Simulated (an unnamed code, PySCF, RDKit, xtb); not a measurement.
**Solving CH3AlFGe, step by step**

Only the formula CH3AlFGe is given (odd number of electrons). Aim: find the structure of lowest free energy at 298.15 K, then its properties.

The funnel: GFN2-xTB relaxations, single points with a density functional, relaxations at BLYP-D3(BJ)/def2-SVP, harmonic vibrations, and a last energy at a higher level. All values are calculated.

6 further runs of the same task are left out: 6 set aside as unsound or not needed.

## 1. Possible bonding patterns

A program enumerates the bonding patterns with one Lewis structure each (two rings at most, one unusual centre or charged pair), with their diastereomers. O–O, O–halogen and N–halogen bonds and N–N–N chains are not drawn. That gives 66 candidates.

c020 [F]/[GeH]=[CH]\[AlH]; c025 [F][GeH2][C][AlH]; c050 [CH][GeH2][Al][F]; c086 F[C]1[AlH2-][GeH+]1; c089 [CH][Al][GeH2][F]; c099 F/[CH]=[Ge]/[AlH2]; c143 F[C@@H]1[AlH][GeH]1; c147 [F]/[GeH]=[CH]/[AlH]; c176 F[C@@H]1[Al][GeH2]1; c211 [F]/[Ge]=[CH]/[AlH2]; c255 F/[C]=[Ge+]/[AlH3-]; c265 [F]/[GeH]=[C]/[AlH2]; c270 [F][Ge+]1[CH][AlH2-]1; c285 [F][Ge]1[CH2][AlH]1; c303 F/[C]=[GeH]\[AlH2]; c334 F[C][Al][GeH3]; c340 [F][AlH][CH]=[GeH]; c374 [CH]=[Ge+][AlH2-][F]; c396 F[C][AlH][GeH2]; c397 [F][Al][CH2][GeH]; c402 F[C]([AlH2])=[GeH]; c416 [F][Ge][CH2][AlH]; c438 F[CH2][Al][GeH]; c444 [CH2][Al+][GeH-][F]; c445 F[C]1[AlH][GeH2]1; c449 [F][Ge@@H]1[CH2][Al]1; c464 [F][Al][CH]=[GeH2]; c477 [CH2][AlH][Ge][F]; c485 F[C@H]([AlH])[GeH]; c506 F/[C]=[Ge+]\[AlH3-]; c520 [CH]=[Ge@H-]([F])[AlH+]; c534 F/[C]=[GeH]/[AlH2]; c563 [CH][Al]([F])[GeH2]; c568 [F][Al][C][GeH3]; c602 [CH3][Al][Ge][F]; c607 F[CH][Al+][GeH2-]; c656 F[CH2][Ge][AlH]; c661 [CH3][Ge]([F])[Al]; c674 [F][GeH2][CH][Al]; c677 [F][Al]1[CH][GeH2]1; and 26 more.

Candidates are built by distance geometry, with a force field where one applies, in up to four conformers (letters a to d). 16 starts with atoms placed at random are added, to find patterns that the rules miss.

## 2. Search with GFN2-xTB

All 174 starts are relaxed the same way. One of them, c805a (enumerated, embedded by distance geometry), in full:

File start.xyz:

```xyz
7
c805a
C     -2.218952     0.376050     2.972498
Al     0.736566    -0.820312     0.871329
F     -1.499129     1.488317     2.812254
Ge    -1.465342    -1.051229     2.122065
H     -3.163029     0.290774     3.562629
H      1.107959     0.299507    -0.234916
H      1.024678    -2.401720     0.519919
```

The run is started by

```
xtb start.xyz --gfn 2 --opt --uhf 1
```

Output, cut to the lines that bear on the results:

```text
* xtb version 6.7.1
[...]
          :  # basis functions                  31          :
[...]
          :  # electrons                        21          :
[...]
          :  Hamiltonian                  GFN2-xTB          :
[...]
          :  net charge                          0          :
          :  unpaired electrons                  1          :
[...]
   *** convergence criteria satisfied after 17 iterations ***
[...]
   *** GEOMETRY OPTIMIZATION CONVERGED AFTER 38 ITERATIONS ***
[...]
   *** convergence criteria satisfied after 3 iterations ***
[...]
         ::                     SUMMARY                     ::
         :::::::::::::::::::::::::::::::::::::::::::::::::::::
         :: total energy             -11.402337393106 Eh    ::
         :: gradient norm              0.000378882535 Eh/a0 ::
         :: HOMO-LUMO gap              2.643176511939 eV    ::
         ::.................................................::
         :: SCC energy               -11.466030715814 Eh    ::
         :: -> isotropic ES            0.030695704230 Eh    ::
         :: -> anisotropic ES          0.003512480600 Eh    ::
         :: -> anisotropic XC          0.001567670021 Eh    ::
         :: -> dispersion             -0.004351871061 Eh    ::
         :: repulsion energy           0.063693322707 Eh    ::
         :: add. restraining           0.000000000000 Eh    ::
         :: total charge               0.000000000000 e     ::
         :::::::::::::::::::::::::::::::::::::::::::::::::::::
[...]
        11        1.0061           -0.3744443             -10.1891 (HOMO)
        12                         -0.2773093              -7.5460 (LUMO)
[...]
          | TOTAL ENERGY              -11.402337393106 Eh   |
          | GRADIENT NORM               0.000378882535 Eh/α |
          | HOMO-LUMO GAP               2.643176511939 eV   |
           -------------------------------------------------
[...]
```

## 3. What the search left

174 of the 174 relaxations converged; 96 ended on a minimum already found. 78 distinct structures remain, the lowest 22 here:

```csv
label,start,SMILES after,spin,energy (kcal/mol),note
c738a,drawn,[CH3][Ge][Al][F],doublet,0.0,
c598,random and drawn,[F][AlH]1[CH2][Ge]1 ‡,doublet,1.5,
c477a,drawn and random,[F][AlH]1[CH2][Ge]1 ‡,doublet,1.6,bonds changed
c836c,drawn,[F][Al]1[CH2][GeH]1,doublet,8.9,bonds changed
c602a,drawn,[CH3][Al]([F])[Ge],doublet,12.1,bonds changed
c967b,drawn,[F][Al][CH2][GeH],doublet,17.0,bonds changed
c397b,drawn,[F][Al][CH2][GeH],doublet,17.4,
c397c,drawn,[F][Al][CH2][GeH],doublet,17.7,
c485b,drawn and random,[F][AlH2]1[CH][Ge]1 ‡,doublet,17.8,bonds changed
c270a,drawn and random,[F][AlH2]1[CH][Ge]1 ‡,doublet,18.3,bonds changed
c387,random,[F][AlH2]1[CH][Ge]1 ‡,doublet,18.5,
c563a,drawn,[F][AlH][CH]=[GeH],doublet,21.6,bonds changed
c344,random,[F][AlH][CH]=[GeH],doublet,21.6,
c790b,drawn,[F][AlH]1[CH][GeH]1 ‡,doublet,22.2,bonds changed
c867a,drawn,[F][AlH]1[CH][GeH]1 ‡,doublet,22.2,bonds changed
c954b,drawn,[F][AlH][CH]=[GeH],doublet,22.4,bonds changed
c020b,drawn,[F][AlH][CH]=[GeH],doublet,22.5,bonds changed
c020a,drawn,[F][AlH][CH]=[GeH],doublet,22.5,bonds changed
c442,random and drawn,[F][AlH][CH][GeH] ‡,doublet,22.8,
c340a,drawn,[F][AlH][CH][GeH] ‡,doublet,22.9,
c954a,drawn and random,[F][AlH][CH][GeH] ‡,doublet,23.4,bonds changed
c340b,drawn,[F][AlH][CH][GeH] ‡,doublet,24.1,
```

‡ marks the bonded skeleton alone, with all bonds drawn single: no Lewis structure was assigned that passes a check against the bond lengths.

GFN2-xTB has no spin polarisation, so it can't rank spin states and is rough for open shells.

## 4. Second filter: single points

A choice of the minima (the low ones first, few conformers of a pattern, up to a cap) and the lowest that fell apart get a single point at r2SCAN-D4/def2-SVP on the tight-binding geometry, and one at HF/STO-3G for comparison. Within 30 kcal/mol but not screened, among others: c397c, c387, c954b, c020b, c020a, c442, c340a, c954a, c340b. The first, c738a:

File input.yaml:

```yaml
crystal:
  periodic: [false, false, false]
  atoms:
    - symbol: C
      position_ang: [-1.737150, 0.195067, 1.279399]
    - symbol: Al
      position_ang: [0.799001, -1.146328, 2.770385]
    - symbol: F
      position_ang: [2.450523, -0.950109, 2.844255]
    - symbol: Ge
      position_ang: [-1.573133, -1.363518, 2.610195]
    - symbol: H
      position_ang: [-1.393558, 1.142887, 1.691085]
    - symbol: H
      position_ang: [-2.789344, 0.318638, 1.023371]
    - symbol: H
      position_ang: [-1.198871, 0.018231, 0.349294]
basis:
  gaussian:
    orbitals: def2-SVP
magnetization:
  spin_polarized: true
  initial_magnetization: 1
hamiltonian:
  xc: {name: r2SCAN}
  dispersion: d4
scf:
  lower_state_search: off
output: {orbitals: {seedname: orbitals}}
```

The run is started by

```
dft run input.yaml --threads 2 --pin off --max-ram 4350MiB --events-out events.jsonl --progress --plain --runs-dir runs
```

Output, cut to the lines that bear on the results:

```text
Warning: RAYON_NUM_THREADS=2 ignored (pool sized by the plan → 2); use --threads N
Functional definition: r2SCAN
  name "r2SCAN"
[...]
1024 factors; their error is unknown
[...]
mean field -66903.70359397 eV, -2458.6657581194 hartree, gradient 1.9e-6 eV, S^2 0.755911; 0 other end points of the search recorded, 0 dependent functions left out
reference -66903.70360820 eV, -2458.6657586422 hartree; 32, 31 occupied and 61, 62 virtual orbitals, 1024 factors
Total energy: -66903.73786368 eV, -2458.6670175079 hartree
Checks for a lower state left out: stability, starts, cluster_reference, orbital_swaps, neighbouring_geometries, increment
```

Run time: 3.9 s. Hardware: 2 threads of Intel Xeon Platinum 8375C at 2.90GHz (Ice Lake), shared host.

Relative energies in kcal/mol, each column from its lowest structure that stays in one piece:

```csv
label,SMILES,spin,GFN2-xTB,HF/STO-3G,r2SCAN-D4/def2-SVP
c738a,[CH3][Ge][Al][F],doublet,0.0,0.1,0.0
c602a,[CH3][Al]([F])[Ge],doublet,12.1,0.0,1.5
c477a,[F][AlH]1[CH2][Ge]1 ‡,doublet,1.6,6.5,6.0
c598,[F][AlH]1[CH2][Ge]1 ‡,doublet,1.5,8.5,8.3
c836c,[F][Al]1[CH2][GeH]1,doublet,8.9,28.4,12.6
c967b,[F][Al][CH2][GeH],doublet,17.0,21.8,17.2
c397b,[F][Al][CH2][GeH],doublet,17.4,25.1,20.4
c602b,[CH3][Al][Ge][F],doublet,25.3,29.2,23.1
c344,[F][AlH][CH]=[GeH],doublet,21.6,6.8,25.7
c563a,[F][AlH][CH]=[GeH],doublet,21.6,6.4,25.8
c790b,[F][AlH]1[CH][GeH]1 ‡,doublet,22.2,13.7,27.8
c867a,[F][AlH]1[CH][GeH]1 ‡,doublet,22.2,15.9,28.3
c485b,[F][AlH2]1[CH][Ge]1 ‡,doublet,17.8,36.6,31.7
c285b,[F][Ge]1[CH2][AlH]1,doublet,27.7,50.4,38.3
c270a,[F][AlH2]1[CH][Ge]1 ‡,doublet,18.3,36.5,38.4
c223,F.[Al][CH][GeH],doublet,127.4,139.1,105.8
```

‡ marks the bonded skeleton alone, with all bonds drawn single: no Lewis structure was assigned that passes a check against the bond lengths.

Measured from c738a, GFN2-xTB misplaces c270a by 20 kcal/mol against r2SCAN-D4/def2-SVP, so minima dropped on its energies alone could hide the lowest isomer.

## 5. Patterns that tight binding lost

Some ordinary bonding patterns rearranged or fell apart under GFN2-xTB. Their starts are relaxed at r2SCAN-D4/def2-SVP instead (label ending in r). The first, c176ar:

File input.yaml:

```yaml
crystal:
  periodic: [false, false, false]
  atoms:
    - {symbol: C, position_ang: [-1.624784, -0.764291, 2.068301]}
    - {symbol: Al, position_ang: [-0.006625, -1.575164, 2.892212]}
    - {symbol: F, position_ang: [-2.398419, -0.075321, 2.938938]}
    - {symbol: Ge, position_ang: [-0.196838, 0.367489, 1.304526]}
    - {symbol: H, position_ang: [-2.137344, -1.342101, 1.281734]}
    - {symbol: H, position_ang: [0.247095, 1.580757, 2.168565]}
    - {symbol: H, position_ang: [0.541467, -0.056761, 0.031375]}
basis:
  gaussian:
    orbitals: def2-SVP
magnetization:
  spin_polarized: true
  initial_magnetization: 1
hamiltonian:
  xc: r2scan
  dispersion: d4
relax:
  f_tol: 0.01
output: {orbitals: {seedname: orbitals}}
```

The run is started by

```
dft run input.yaml --threads 2 --pin off --max-ram 4350MiB --events-out events.jsonl --progress --plain --runs-dir runs
```

Output, cut to the lines that bear on the results:

```text
Warning: RAYON_NUM_THREADS=2 ignored (pool sized by the plan → 2); use --threads N
[...]
[... 2 set-up lines as earlier in the session ...]
[...]
1024 factors; their error is unknown
[...]
mean field -66899.86096948 eV, -2458.5245442739 hartree, gradient 2.4e-5 eV, S^2 0.778333; 5 other end points of the search recorded, 0 dependent functions left out
[...]
reference -66899.86098304 eV, -2458.5245447724 hartree; 32, 31 occupied and 61, 62 virtual orbitals, 1024 factors
[...]
Atom 2 at    -2.612315     0.051416     2.533183 Å, force     0.000025    -0.000735     0.000668 eV/Å
Atom 3 at     0.163843     0.088746     1.390440 Å, force    -0.001406     0.001050    -0.002294 eV/Å
Atom 4 at    -1.889790    -1.458431     1.386651 Å, force    -0.000176    -0.001109    -0.002704 eV/Å
Atom 5 at     0.413054     1.420137     2.139971 Å, force     0.000218     0.000402    -0.000692 eV/Å
Atom 6 at    -0.003572     0.428235    -0.105462 Å, force     0.002384     0.000614    -0.000806 eV/Å
Dipole moment:     0.121595    -0.251945     0.019062 e Å
```

Wall time 1.8 min (2 threads of Intel Xeon Platinum 8375C at 2.90GHz (Ice Lake), shared host).

Energies at r2SCAN-D4/def2-SVP after that relaxation, from the lowest structure of the screen (which was not relaxed at this level):

| label | SMILES | spin | energy (kcal/mol) |
| --- | --- | --- | --- |
| c176ar | F[C@@H]1[Al][GeH2]1 | doublet | 75.1 |
| c303ar | F/[C]=[GeH]\[AlH2] | doublet | 103.1 |
| c449ar | [F][Ge@@H]1[CH2][Al]1 | doublet | 39.2 |

## 6. Refinement at BLYP-D3(BJ)/def2-SVP

6 candidates are relaxed at BLYP-D3(BJ)/def2-SVP (chosen among the lowest in one piece). The first, c738a:

File input.yaml:

```yaml
crystal:
  periodic: [false, false, false]
  atoms:
    - {symbol: C, position_ang: [-1.737150, 0.195067, 1.279399]}
    - {symbol: Al, position_ang: [0.799001, -1.146328, 2.770385]}
    - {symbol: F, position_ang: [2.450523, -0.950109, 2.844255]}
    - {symbol: Ge, position_ang: [-1.573133, -1.363518, 2.610195]}
    - {symbol: H, position_ang: [-1.393558, 1.142887, 1.691085]}
    - {symbol: H, position_ang: [-2.789344, 0.318638, 1.023371]}
    - {symbol: H, position_ang: [-1.198871, 0.018231, 0.349294]}
basis:
  gaussian: {orbitals: def2-SVP}
magnetization: {spin_polarized: true, initial_magnetization: 1}
hamiltonian: {xc: {name: BLYP}, dispersion: d3bj}
relax: {f_tol: 0.003}
```

The run is started by

```
dft run input.yaml --threads 2 --pin off --max-ram 4350MiB --events-out events.jsonl --progress --plain --runs-dir runs
```

Output, cut to the lines that bear on the results:

```text
Warning: RAYON_NUM_THREADS=2 ignored (pool sized by the plan → 2); use --threads N
[...]
Functional definition: BLYP
  name "BLYP"
[...]
1024 factors; their error is unknown
[...]
mean field -66907.24617985 eV, -2458.7959457491 hartree, gradient 3.7e-5 eV, S^2 0.751549; 0 other end points of the search recorded, 0 dependent functions left out
[...]
reference -66907.24649904 eV, -2458.7959574793 hartree; 32, 31 occupied and 61, 62 virtual orbitals, 1024 factors
[...]
Atom 2 at     2.627104    -1.458152     3.295895 Å, force    -0.000110     0.000027    -0.000048 eV/Å
Atom 3 at    -1.301096    -1.213370     2.523209 Å, force    -0.000247     0.000314    -0.000326 eV/Å
Atom 4 at    -1.636649     1.271730     1.575532 Å, force    -0.000136     0.000053     0.000139 eV/Å
Atom 5 at    -2.981617     0.168640     1.121540 Å, force    -0.000580    -0.000141     0.000044 eV/Å
Atom 6 at    -1.437808     0.120183     0.201670 Å, force    -0.000109    -0.000164    -0.000102 eV/Å
Dipole moment:    -0.088699     0.219092    -0.196494 e Å
```

Wall time 34 s (2 threads of Intel Xeon Platinum 8375C at 2.90GHz (Ice Lake), shared host).

Energy change by step (eV): 0.0000, -0.0817, -0.0961, -0.1043, -0.1102, -0.1229, -0.1275, -0.1280, -0.1281, -0.1281, -0.1281.

After the run. Bond lengths: Al2–F3 1.685 Å, C1–Ge4 2.055 Å, Al2–Ge4 2.487 Å, C1–H5 1.107 Å, C1–H6 1.109 Å, C1–H7 1.107 Å. Angles: F3–Al2–Ge4 147.4°, C1–Ge4–Al2 103.2°, Ge4–C1–H5 112.5°, Ge4–C1–H6 105.9°, Ge4–C1–H7 112.5°, H5–C1–H6 108.4°, H5–C1–H7 109.1°, H6–C1–H7 108.4°.

## 7. Ranking at BLYP-D3(BJ)/def2-SVP

```
label     spin  r2SCAN-D4/def2-SVP (kcal/mol)  BLYP-D3(BJ)/def2-SVP, relaxed (kcal/mol)  time                                     note
c738a  doublet                            0.0                                       0.0  34 s                                         
c602a  doublet                            1.5                                       1.7  68 s                                         
c477a  doublet                            6.0                                       5.8  43 s          rearranged to [F][AlH][CH2][Ge]
 c598  doublet                            8.3                                       5.8  80 s                    same minimum as c477a
c836c  doublet                           12.6                                       9.6  48 s  rearranged to [F][Al]12[H][Ge]1[CH2]2 ‡
c967b  doublet                           17.2                                      14.6  57 s      rearranged to [F][Al]1[CH2][GeH]1 ‡
```

‡ marks the bonded skeleton alone, with all bonds drawn single: no Lewis structure was assigned that passes a check against the bond lengths.

c738a: Bond lengths: Al2–F3 1.685 Å, C1–Ge4 2.055 Å, Al2–Ge4 2.487 Å, C1–H5 1.107 Å, C1–H6 1.109 Å, C1–H7 1.107 Å. Angles: F3–Al2–Ge4 147.4°, C1–Ge4–Al2 103.2°, Ge4–C1–H5 112.5°, Ge4–C1–H6 105.9°, Ge4–C1–H7 112.5°, H5–C1–H6 108.4°, H5–C1–H7 109.1°, H6–C1–H7 108.4°.

c602a: Bond lengths: C1–Al2 1.974 Å, Al2–F3 1.699 Å, Al2–Ge4 2.571 Å, C1–H5 1.112 Å, C1–H6 1.112 Å, C1–H7 1.109 Å. Angles: C1–Al2–F3 116.1°, C1–Al2–Ge4 129.3°, F3–Al2–Ge4 114.7°, Al2–C1–H5 110.1°, Al2–C1–H6 110.1°, Al2–C1–H7 113.6°, H5–C1–H6 107.0°, H5–C1–H7 107.9°, H6–C1–H7 107.9°.

c477a: Bond lengths: C1–Al2 1.969 Å, Al2–F3 1.687 Å, C1–Ge4 2.000 Å, C1–H5 1.117 Å, C1–H6 1.109 Å, Al2–H7 1.583 Å. Angles: C1–Al2–F3 118.6°, Al2–C1–Ge4 101.7°, C1–Al2–H7 124.1°, F3–Al2–H7 117.3°, Al2–C1–H5 100.2°, Al2–C1–H6 118.6°, Ge4–C1–H5 108.0°, Ge4–C1–H6 116.0°, H5–C1–H6 110.7°.

c598: Bond lengths: C1–Al2 1.969 Å, Al2–F3 1.687 Å, C1–Ge4 2.000 Å, Al2–H5 1.583 Å, C1–H6 1.117 Å, C1–H7 1.109 Å. Angles: C1–Al2–F3 118.6°, Al2–C1–Ge4 101.7°, C1–Al2–H5 124.1°, F3–Al2–H5 117.3°, Al2–C1–H6 100.2°, Al2–C1–H7 118.6°, Ge4–C1–H6 108.0°, Ge4–C1–H7 116.0°, H6–C1–H7 110.7°.

## 8. Vibrations and thermal terms

The lowest few in one piece go on as finalists (c836c, c967b drop out). Harmonic vibrations at BLYP-D3(BJ)/def2-SVP test each finalist and give the zero-point energy and the thermal terms. The first, c738a:

File input.yaml:

```yaml
crystal:
  periodic: [false, false, false]
  atoms:
    - {symbol: C, position_ang: [-1.879159, 0.255663, 1.208157]}
    - {symbol: Al, position_ang: [1.166692, -0.929826, 2.641981]}
    - {symbol: F, position_ang: [2.627104, -1.458152, 3.295895]}
    - {symbol: Ge, position_ang: [-1.301096, -1.213370, 2.523209]}
    - {symbol: H, position_ang: [-1.636649, 1.271730, 1.575532]}
    - {symbol: H, position_ang: [-2.981617, 0.168640, 1.121540]}
    - {symbol: H, position_ang: [-1.437808, 0.120183, 0.201670]}
basis:
  gaussian:
    orbitals: def2-SVP
magnetization:
  spin_polarized: true
  initial_magnetization: 1
hamiltonian:
  xc: {name: BLYP}
  dispersion: d3bj
scf:
  lower_state_search: "off"
phonons: {}
```

The run is started by

```
dft run input.yaml --threads 2 --pin off --max-ram 4350MiB --events-out events.jsonl --progress --plain --runs-dir runs
```

Output, cut to the lines that bear on the results:

```text
Warning: RAYON_NUM_THREADS=2 ignored (pool sized by the plan → 2); use --threads N
[... 2 set-up lines as earlier in the session ...]
[...]
1024 factors; their error is unknown
[...]
mean field -66907.39045915 eV, -2458.8012479157 hartree, gradient 7.6e-6 eV, S^2 0.751888; 0 other end points of the search recorded, 0 dependent functions left out
[...]
reference -66907.39077908 eV, -2458.8012596729 hartree; 32, 31 occupied and 61, 62 virtual orbitals, 1024 factors
[...]
Atom 5 at    -2.981617     0.168640     1.121540 Å, force    -0.000580    -0.000146     0.000045 eV/Å
Atom 6 at    -1.437808     0.120183     0.201670 Å, force    -0.000137    -0.000120    -0.000195 eV/Å
Dipole moment:    -0.088695     0.219093    -0.196495 e Å
Vibrations: 60.26 61.77 101.92 162.42 246.21 487.81 645.92 712.90 824.23 1170.70 1388.64 1390.67 2955.00 3044.34 3057.77 cm⁻¹, zero-point energy 1.011127 eV
Checks for a lower state left out: stability, starts, cluster_reference, orbital_swaps, neighbouring_geometries, increment
```

Run time: 62 s. Hardware: 2 threads of Intel Xeon Platinum 8375C at 2.90GHz (Ice Lake), shared host.

## 9. Zero-point energy and free-energy terms

At 298.15 K and 1 atm, ideal gas, rigid rotor and harmonic oscillator:

```
label              SMILES     spin  point group  lowest mode (cm⁻¹)  zero-point (kcal/mol)  G − E (kcal/mol)
c738a    [CH3][Ge][Al][F]  doublet           Cs                  60                   23.3               2.2
c602a  [CH3][Al]([F])[Ge]  doublet           Cs                  68                   23.3               2.3
c477a   [F][AlH][CH2][Ge]  doublet           C1                  42                   20.7              -0.2
```

Chiral structures get −RT ln 2 for their mirror image.

## 10. The final energy

Single points at CCSD(T)/def2-SVP on the refined geometries decide the order.

c738a, CCSD(T)/def2-SVP:

File input.yaml:

```yaml
crystal:
  periodic: [false, false, false]
  atoms:
    - symbol: C
      position_ang: [-1.879159, 0.255663, 1.208157]
    - symbol: Al
      position_ang: [1.166692, -0.929826, 2.641981]
    - symbol: F
      position_ang: [2.627104, -1.458152, 3.295895]
    - symbol: Ge
      position_ang: [-1.301096, -1.213370, 2.523209]
    - symbol: H
      position_ang: [-1.636649, 1.271730, 1.575532]
    - symbol: H
      position_ang: [-2.981617, 0.168640, 1.121540]
    - symbol: H
      position_ang: [-1.437808, 0.120183, 0.201670]
basis:
  gaussian:
    orbitals: def2-SVP
magnetization:
  spin_polarized: true
  initial_magnetization: 1
correlation:
  method: ccsd_t
  frozen_orbitals: {F: 1, C: 1, H: 0, Al: 5, Ge: 9}
scf:
  omitted_lower_state_checks: [cluster_reference]
```

The run is started by

```
dft run input.yaml --threads 2 --pin off --max-ram 4350MiB --events-out events.jsonl --progress --plain --runs-dir runs
```

Output, cut to the lines that bear on the results:

```text
Warning: RAYON_NUM_THREADS=2 ignored (pool sized by the plan → 2); use --threads N
Functional definition: HF
  name "HF"
[...]
903 factors; integrals over basis functions are off by at most 1.3e-3 eV
[...]
mean field -66828.85836799 eV, -2455.9152467965 hartree, gradient 5.2e-6 eV, S^2 1.168004; 7 other end points of the search recorded, 0 dependent functions left out
16 core orbitals not correlated: weight in the atoms' cores, before any rotation towards them, 1.000 or more for the frozen orbitals, at most 0.000 for the correlated occupied ones
reference -66828.85836799 eV, -2455.9152467965 hartree; 16, 15 occupied and 61, 62 virtual orbitals, 903 factors
second order -15.83222592 eV of doubles, -0.00000000 eV of singles
cycle   1  -15.93887513 eV  change   -1.1e-1 eV  update   1.2e-1
[...]
cycle  14  -16.75794042 eV  change   -2.5e-5 eV  update   3.3e-5
perturbative correction -0.50916014 eV, -0.0187112899 hartree
Total energy: -66846.12546854 eV, -2456.5498010377 hartree
Checks for a lower state left out: cluster_reference
```

It took 28 s on 2 threads of Intel Xeon Platinum 8375C at 2.90GHz (Ice Lake), shared host; peak memory 0.65 GiB.

(Continued in part 2 of 2.)
